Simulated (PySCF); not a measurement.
# C₄H₁₃AsSi: runs on many settings

Which settings matter for C₄H₁₃AsSi (`CC(C)(C)[SiH2][AsH2]`), and how do bad ones show?

The runs use PySCF 2.14.0, with density-fitted response routines of our own; the level of theory stands in each step. All values are computed, except where a source is named. Atoms count from 0, in the outputs and in this text.

**1. The molecule as given**

19 atoms, charge 0, multiplicity 1; geometry from: GFN2-xTB.

Bonds of the start (Å): C0–C1 1.53, C1–C2 1.53, C1–C3 1.53, C1–Si4 1.92, Si4–As5 2.33, C0–H6 1.09, C0–H7 1.09, C0–H8 1.09, C2–H9 1.09, C2–H10 1.09, C2–H11 1.09, C3–H12 1.09, C3–H13 1.09, C3–H14 1.09, Si4–H15 1.48, Si4–H16 1.48, As5–H17 1.49, As5–H18 1.50.

**2. Shielding tensors: PBE0/pcSseg-1**

The job: settings as JSON, then the geometry in Å.

```
{"job": {"kind": "nmr", "xc": "PBE0", "basis": "pcSseg-1"}, "charge": 0, "multiplicity": 1}
C     -1.680511     0.209623    -1.048652
C     -0.528800    -0.051298    -0.083584
C     -0.904711     0.471870     1.300669
C     -0.275630    -1.554094     0.010593
Si     1.075248     0.820567    -0.682557
As     2.756901     0.347881     0.854082
H     -1.876463     1.276107    -1.133196
H     -1.447313    -0.171135    -2.040320
H     -2.592000    -0.278148    -0.702050
H     -1.117787     1.538947     1.267038
H     -0.090566     0.304573     2.010811
H     -1.790506    -0.038878     1.679115
H      0.548780    -1.760485     0.699121
H     -1.159019    -2.075627     0.379309
H     -0.020990    -1.966182    -0.964729
H      0.810288     2.269920    -0.754040
H      1.334105     0.386009    -2.068190
H      3.754706     1.155517     0.088612
H      3.194465    -0.875918     0.107106
```

Method: GIAO PBE0/pcSseg-1 NMR shielding, non-relativistic, gas phase.

Run with:

```console
> OMP_NUM_THREADS=1 python probes_run.py task.json out
```

One launch serves the whole session: the jobs run in the order shown.

Log:

```text
coarse grid: 66600 points
cycle   1  E = -2684.7063998880  dE = -5.420e-01  |g| = 7.682e-01  |ddm| = 3.742e+00
cycle   2  E = -2684.6907276829  dE =  1.567e-02  |g| = 6.533e-01  |ddm| = 8.579e-01
cycle   3  E = -2684.7582719019  dE = -6.754e-02  |g| = 1.390e-01  |ddm| = 6.263e-01
cycle   4  E = -2684.7629662447  dE = -4.694e-03  |g| = 3.988e-02  |ddm| = 1.738e-01
cycle   5  E = -2684.7632973031  dE = -3.311e-04  |g| = 6.801e-03  |ddm| = 3.797e-02
cycle   6  E = -2684.7633084669  dE = -1.116e-05  |g| = 1.153e-03  |ddm| = 8.303e-03
cycle   7  E = -2684.7633087939  dE = -3.271e-07  |g| = 2.777e-04  |ddm| = 1.808e-03
final grid: 139672 points
cycle   8  E = -2684.7633693587  dE = -9.779e-08  |g| = 2.891e-04  |ddm| = 2.546e-03
cycle   9  E = -2684.7633693579  dE =  7.471e-10  |g| = 2.973e-04  |ddm| = 7.768e-04
cycle  10  E = -2684.7633693832  dE = -2.528e-08  |g| = 3.823e-05  |ddm| = 3.925e-04
cycle  11  E = -2684.7633693836  dE = -3.374e-10  |g| = 6.979e-06  |ddm| = 4.248e-05
converged SCF energy = -2684.7633693836

GIAO shielding tensors (ppm)
atom      isotropic    diamagn.    paramagn.     s11        s22        s33       span
  0 C      156.614     247.271     -90.657    140.165    142.463    187.212     47.047
  1 C      166.427     247.282     -80.854    161.690    167.652    169.941      8.251
  2 C      157.348     248.779     -91.431    141.718    145.557    184.769     43.050
  3 C      156.986     249.338     -92.352    142.571    144.833    183.554     40.983
  4 Si     373.342     881.347    -508.005    319.201    356.922    443.903    124.701
  5 As    2037.436    2878.734    -841.297   1907.396   1991.899   2213.014    305.619
  6 H       30.481      30.860      -0.379     26.084     28.153     37.205     11.121
  7 H       30.515      30.945      -0.430     26.111     28.238     37.196     11.084
  8 H       30.665      30.855      -0.190     26.767     27.941     37.287     10.520
  9 H       30.638      31.452      -0.814     26.791     27.857     37.267     10.477
 10 H       30.056      31.400      -1.345     24.190     31.014     34.963     10.774
 11 H       30.856      31.502      -0.647     27.209     28.113     37.245     10.037
 12 H       30.663      32.399      -1.736     24.867     31.915     35.206     10.339
 13 H       30.844      31.707      -0.863     27.141     28.095     37.295     10.154
 14 H       30.660      31.927      -1.267     26.815     28.012     37.153     10.339
 15 H       27.485      30.468      -2.982     23.248     26.372     32.837      9.589
 16 H       27.197      30.646      -3.449     22.805     26.220     32.564      9.759
 17 H       30.214      28.980       1.234     22.480     23.983     44.179     21.700
 18 H       30.049      30.018       0.031     21.869     25.482     42.795     20.926
```

Wall time 33 s (1 thread of Arm Neoverse V1, shared host); peak memory 0.95 GiB.

The references, computed at this level on geometries of the same kind, shield at (ppm): 1H TMS 31.72, 13C TMS 186.9, 29Si TMS 349.2, 75As AsH3 1989. Their shielding less the atom's gives the shift. The references are single molecules in the gas phase. Shifts against hydride references such as AlH4− lie on their own scale. Atoms listed in one row are averaged.

| atoms | environment | σ (ppm) | δ (ppm) |
| --- | --- | --- | --- |
| C0, C2, C3 | methyl carbon | 157.0 | 29.9 |
| C1 | fully substituted sp3 carbon bonded to Si | 166.4 | 20.5 |
| H15, H16 | hydrogen on a silicon bonded to C, As | 27.34 | 4.38 |
| H17, H18 | hydrogen on an arsenic bonded to Si | 30.13 | 1.59 |
| H6, H7, H8, H9, H10 and 4 more | hydrogen on a methyl carbon | 30.60 | 1.12 |
| Si4 | silicon bonded to C, As, 2 H | 373.3 | -24.2 |
| As5 | arsenic bonded to Si, 2 H | 2037 | -49 |

Charges from the same density, by scheme (e):

| atoms | Mulliken | IAO | Hirshfeld | ESP fit |
| --- | --- | --- | --- | --- |
| C0, C2, C3 | -0.17 | -0.41 | -0.12 | -0.51 |
| C1 | -0.76 | -0.19 | -0.06 | 0.59 |
| Si4 | 0.58 | 0.52 | 0.26 | 0.23 |
| As5 | -0.36 | -0.05 | 0.05 | -0.23 |

Mayer bond orders: C0–C1 1.02, C1–C2 1.00, C1–C3 1.00, C1–Si4 0.86, Si4–As5 0.94.

**3. Ultraviolet spectrum: PBE0/def2-SVPD**

Same as in step 2 but for these lines:

```diff
@@ -1,2 +1,2 @@
-{"job": {"kind": "nmr", "xc": "PBE0", "basis": "pcSseg-1"}, "charge": 0, "multiplicity": 1}
+{"job": {"kind": "uv", "xc": "PBE0", "basis": "def2-SVPD", "nstates": 6, "ntriplets": 2}, "charge": 0, "multiplicity": 1}
 C     -1.680511     0.209623    -1.048652
```

Method: TDDFT PBE0/def2-SVPD, vertical, gas phase, core orbitals frozen in the response.

Log:

```text
coarse grid: 66600 points
cycle   1  E = -2684.5191017569  dE = -4.860e-01  |g| = 4.121e-01  |ddm| = 9.198e+00
cycle   2  E = -2684.5030551904  dE =  1.605e-02  |g| = 4.740e-01  |ddm| = 1.966e+00
cycle   3  E = -2684.5618079658  dE = -5.875e-02  |g| = 6.324e-02  |ddm| = 1.129e+00
cycle   4  E = -2684.5627066532  dE = -8.987e-04  |g| = 2.148e-02  |ddm| = 2.057e-01
cycle   5  E = -2684.5628142172  dE = -1.076e-04  |g| = 5.383e-03  |ddm| = 6.230e-02
cycle   6  E = -2684.5628207971  dE = -6.580e-06  |g| = 7.250e-04  |ddm| = 1.369e-02
final grid: 139672 points
cycle   7  E = -2684.5628801662  dE = -2.378e-07  |g| = 6.849e-04  |ddm| = 3.050e-02
cycle   8  E = -2684.5628801461  dE =  2.009e-08  |g| = 7.230e-04  |ddm| = 3.862e-03
cycle   9  E = -2684.5628802903  dE = -1.442e-07  |g| = 5.051e-05  |ddm| = 1.893e-03
cycle  10  E = -2684.5628802911  dE = -7.899e-10  |g| = 1.231e-05  |ddm| = 1.796e-04
converged SCF energy = -2684.5628802911

Static polarisability (au): isotropic 109.933, principal 96.988 103.925 128.887

Singlet excitations
state   eV       nm        f      main configurations
  1   6.2939    197.0   0.01672   H->L+1 0.82, H->L 0.11
  2   6.5740    188.6   0.02503   H->L 0.42, H->L+2 0.39, H->L+1 0.15
  3   6.8194    181.8   0.12768   H-1->L 0.57, H->L+2 0.17, H->L 0.13
  4   6.8823    180.1   0.13383   H-1->L 0.39, H->L+2 0.25, H->L 0.23
  5   6.9783    177.7   0.05506   H-1->L+1 0.84, H->L+2 0.08
  6   7.2003    172.2   0.01000   H-1->L+2 0.95

Triplet excitations (Tamm-Dancoff, eV): 5.5690 5.5958
```

Wall time 47 s (1 thread of Arm Neoverse V1, shared host); peak memory 1 GiB.

The orbitals next to the gap, with their largest atomic shares:

| orbital | eV | atoms |
| --- | --- | --- |
| HOMO−3 | -9.35 | C2 22 %, C1 21 %, C3 14 % |
| HOMO−2 | -9.02 | Si4 26 %, As5 24 %, H15 20 % |
| HOMO−1 | -7.82 | C1 28 %, Si4 20 %, As5 10 % |
| HOMO | -7.45 | As5 59 %, Si4 17 %, H18 6 % |
| LUMO | 0.14 | As5 27 %, Si4 20 %, H17 8 % |
| LUMO+1 | 0.22 | As5 45 %, H18 21 %, Si4 16 % |
| LUMO+2 | 0.44 | As5 39 %, H17 16 %, Si4 15 % |

With each of the 6 states as a Gaussian band of 0.4 eV half-width at 1/e, the curve within the window shown has maxima at 180 nm (ε 13,000) L/(mol cm). Beyond the last state computed it falls off for lack of states. The curve at chosen wavelengths:

| nm | ε (L/mol/cm) |
| --- | --- |
| 165 | 1425 |
| 167 | 2542 |
| 169 | 4128 |
| 171 | 6128 |
| 173 | 8350 |
| 175 | 10492 |
| 177 | 12213 |
| 180 | 13437 |
| 182 | 13209 |
| 184 | 12251 |
| 186 | 10783 |
| 188 | 9063 |
| 190 | 7324 |
| 192 | 5731 |
| 194 | 4374 |
| 196 | 3279 |
| 198 | 2429 |
| 200 | 1786 |
| 202 | 1306 |
| 205 | 808 |
| 207 | 581 |
| 209 | 413 |
| 211 | 290 |
| 213 | 200 |
| 215 | 136 |
| 217 | 90 |

Ground-state properties from the same run:

| property | computed |
| --- | --- |
| dipole moment (D) | 0.59 |
| polarisability (Å³) | 16.29 |
| HOMO–LUMO gap (eV) | 7.59 |
| −ε(HOMO) (eV) | 7.45 |

**4. Excited states and response: M06-2X/def2-SVPD**

Same as in step 3 but for these lines:

```diff
@@ -1,2 +1,2 @@
-{"job": {"kind": "uv", "xc": "PBE0", "basis": "def2-SVPD", "nstates": 6, "ntriplets": 2}, "charge": 0, "multiplicity": 1}
+{"job": {"kind": "uv", "xc": "M06-2X", "basis": "def2-SVPD", "nstates": 3, "ntriplets": 2, "tda": false, "scf": {"diis": false, "max_cycle": 66}}, "charge": 0, "multiplicity": 1}
 C     -1.680511     0.209623    -1.048652
```

Level: TDDFT M06-2X/def2-SVPD, vertical, gas phase, core orbitals frozen in the response.

Log:

```text
final grid: 139672 points
cycle   1  E = -2685.0231594614  dE = -2.322e-01  |g| = 2.935e-01  |ddm| = 8.862e+00
cycle   2  E = -2685.0378836885  dE = -1.472e-02  |g| = 2.175e-01  |ddm| = 1.604e+00
cycle   3  E = -2685.0383203312  dE = -4.366e-04  |g| = 2.202e-01  |ddm| = 1.020e+00
cycle   4  E = -2685.0367923829  dE =  1.528e-03  |g| = 2.317e-01  |ddm| = 1.000e+00
cycle   5  E = -2685.0344874936  dE =  2.305e-03  |g| = 2.523e-01  |ddm| = 1.050e+00
cycle   6  E = -2685.0301837919  dE =  4.304e-03  |g| = 2.806e-01  |ddm| = 1.159e+00
cycle   7  E = -2685.0246355302  dE =  5.548e-03  |g| = 3.201e-01  |ddm| = 1.273e+00
cycle   8  E = -2685.0158164997  dE =  8.819e-03  |g| = 3.639e-01  |ddm| = 1.491e+00
cycle   9  E = -2685.0044113820  dE =  1.141e-02  |g| = 4.275e-01  |ddm| = 1.670e+00
cycle  10  E = -2684.9871000257  dE =  1.731e-02  |g| = 4.883e-01  |ddm| = 2.042e+00
[... 46 cycles left out ...]
cycle  57  E = -1987.1682407744  dE =  2.490e+02  |g| = 2.227e+01  |ddm| = 1.602e+03
cycle  58  E = -2236.1858765495  dE = -2.490e+02  |g| = 1.031e+01  |ddm| = 1.602e+03
cycle  59  E = -1987.1682407744  dE =  2.490e+02  |g| = 2.227e+01  |ddm| = 1.602e+03
cycle  60  E = -2236.1858765495  dE = -2.490e+02  |g| = 1.031e+01  |ddm| = 1.602e+03
cycle  61  E = -1987.1682407744  dE =  2.490e+02  |g| = 2.227e+01  |ddm| = 1.602e+03
cycle  62  E = -2236.1858765495  dE = -2.490e+02  |g| = 1.031e+01  |ddm| = 1.602e+03
cycle  63  E = -1987.1682407744  dE =  2.490e+02  |g| = 2.227e+01  |ddm| = 1.602e+03
cycle  64  E = -2236.1858765495  dE = -2.490e+02  |g| = 1.031e+01  |ddm| = 1.602e+03
cycle  65  E = -1987.1682407744  dE =  2.490e+02  |g| = 2.227e+01  |ddm| = 1.602e+03
cycle  66  E = -2236.1858765495  dE = -2.490e+02  |g| = 1.031e+01  |ddm| = 1.602e+03
SCF not converged, last energy = -2236.1858765495
```

Wall time 3.5 min (1 thread of Arm Neoverse V1, shared host); peak memory 0.85 GiB.

Why it failed: The SCF swings between two densities 249.02 Eh apart: plain iteration without DIIS overshoots. Cure: turn DIIS on. Numbers printed on the way are no properties of the molecule.

**5. Shielding tensors: BP86/ANO-RCC-VDZP**

Same as in step 4 but for these lines:

```diff
@@ -1,2 +1,2 @@
-{"job": {"kind": "uv", "xc": "M06-2X", "basis": "def2-SVPD", "nstates": 3, "ntriplets": 2, "tda": false, "scf": {"diis": false, "max_cycle": 66}}, "charge": 0, "multiplicity": 1}
+{"job": {"kind": "nmr", "xc": "BP86", "basis": "ANO-RCC-VDZP", "pop": true, "scf": {"guess": "sap"}}, "charge": 0, "multiplicity": 1}
 C     -1.680511     0.209623    -1.048652
```

Method: GIAO BP86/ANO-RCC-VDZP NMR shielding, non-relativistic, gas phase.

ANO-RCC is contracted for a relativistic Hamiltonian, so without one its core functions misfit and properties at heavier nuclei are off.

Log:

```text
final grid: 139672 points
cycle   1  E = -2544.4079699505  dE =  1.086e+02  |g| = 8.837e+00  |ddm| = 7.866e+01
cycle   2  E = -2173.1061818304  dE =  3.713e+02  |g| = 1.998e+01  |ddm| = 9.648e+01
cycle   3  E = -2474.6969683861  dE = -3.016e+02  |g| = 1.407e+01  |ddm| = 4.767e+01
cycle   4  E = -2494.0944420483  dE = -1.940e+01  |g| = 1.324e+01  |ddm| = 1.003e+01
cycle   5  E = -2627.9393650890  dE = -1.338e+02  |g| = 9.186e+00  |ddm| = 8.786e+00
cycle   6  E = -2519.3477042542  dE =  1.086e+02  |g| = 1.285e+01  |ddm| = 1.790e+01
cycle   7  E = -2651.8914075983  dE = -1.325e+02  |g| = 5.203e+00  |ddm| = 1.943e+01
cycle   8  E = -2663.1669458569  dE = -1.128e+01  |g| = 4.086e+00  |ddm| = 1.808e+01
cycle   9  E = -2668.1800063622  dE = -5.013e+00  |g| = 2.519e+00  |ddm| = 1.428e+01
cycle  10  E = -2667.1915717914  dE =  9.884e-01  |g| = 2.474e+00  |ddm| = 9.181e+00
cycle  11  E = -2670.0947877610  dE = -2.903e+00  |g| = 6.094e-01  |ddm| = 9.129e+00
cycle  12  E = -2670.1433556075  dE = -4.857e-02  |g| = 4.056e-01  |ddm| = 9.386e-01
cycle  13  E = -2670.1944448176  dE = -5.109e-02  |g| = 1.645e-01  |ddm| = 5.453e-01
cycle  14  E = -2670.2039507410  dE = -9.506e-03  |g| = 6.405e-02  |ddm| = 3.390e-01
cycle  15  E = -2670.2049312003  dE = -9.805e-04  |g| = 2.309e-02  |ddm| = 8.846e-02
cycle  16  E = -2670.2050808158  dE = -1.496e-04  |g| = 4.855e-03  |ddm| = 3.626e-02
cycle  17  E = -2670.2050863175  dE = -5.502e-06  |g| = 2.127e-03  |ddm| = 7.518e-03
cycle  18  E = -2670.2050875728  dE = -1.255e-06  |g| = 5.049e-04  |ddm| = 2.807e-03
cycle  19  E = -2670.2050876707  dE = -9.788e-08  |g| = 1.028e-04  |ddm| = 8.700e-04
cycle  20  E = -2670.2050876683  dE =  2.357e-09  |g| = 4.535e-05  |ddm| = 2.312e-04
cycle  21  E = -2670.2050876691  dE = -7.572e-10  |g| = 1.240e-05  |ddm| = 8.932e-05
converged SCF energy = -2670.2050876691

GIAO shielding tensors (ppm)
atom      isotropic    diamagn.    paramagn.     s11        s22        s33       span
  0 C      156.028     239.448     -83.419    139.171    142.043    186.871     47.700
  1 C      161.325     243.099     -81.773    156.956    161.462    165.557      8.601
  2 C      157.054     240.934     -83.880    141.224    145.544    184.394     43.170
  3 C      156.604     241.583     -84.979    142.212    144.625    182.974     40.763
  4 Si     419.462     890.957    -471.495    363.503    401.553    493.329    129.827
  5 As    2224.843    2962.102    -737.259   2064.815   2209.977   2399.737    334.922
  6 H       30.467      30.619      -0.152     26.371     28.284     36.746     10.375
  7 H       30.493      30.805      -0.312     26.384     28.366     36.728     10.345
  8 H       30.740      29.978       0.763     27.358     28.002     36.861      9.502
  9 H       30.623      31.345      -0.722     26.993     28.064     36.810      9.817
 10 H       30.056      31.892      -1.835     24.424     31.263     34.482     10.058
 11 H       30.944      30.784       0.161     27.781     28.288     36.765      8.984
 12 H       30.606      32.875      -2.269     25.030     32.139     34.648      9.618
 13 H       30.915      31.052      -0.138     27.682     28.259     36.802      9.120
 14 H       30.628      32.001      -1.374     26.927     28.256     36.700      9.772
 15 H       27.341      31.780      -4.439     23.375     26.310     32.338      8.962
 16 H       26.992      32.144      -5.152     22.827     26.086     32.062      9.235
 17 H       30.503      28.805       1.698     22.965     24.573     43.972     21.007
 18 H       30.382      30.202       0.180     22.403     25.974     42.768     20.365
```

Run time: 3.1 min. Hardware: 1 thread of Arm Neoverse V1, shared host; peak memory 0.73 GiB.

This run: σ C0 156.6, C1 161.3, Si4 419.5, As5 2225, H15 27.17, H17 30.44 ppm (means over like atoms).

[end of part 1 of 2]
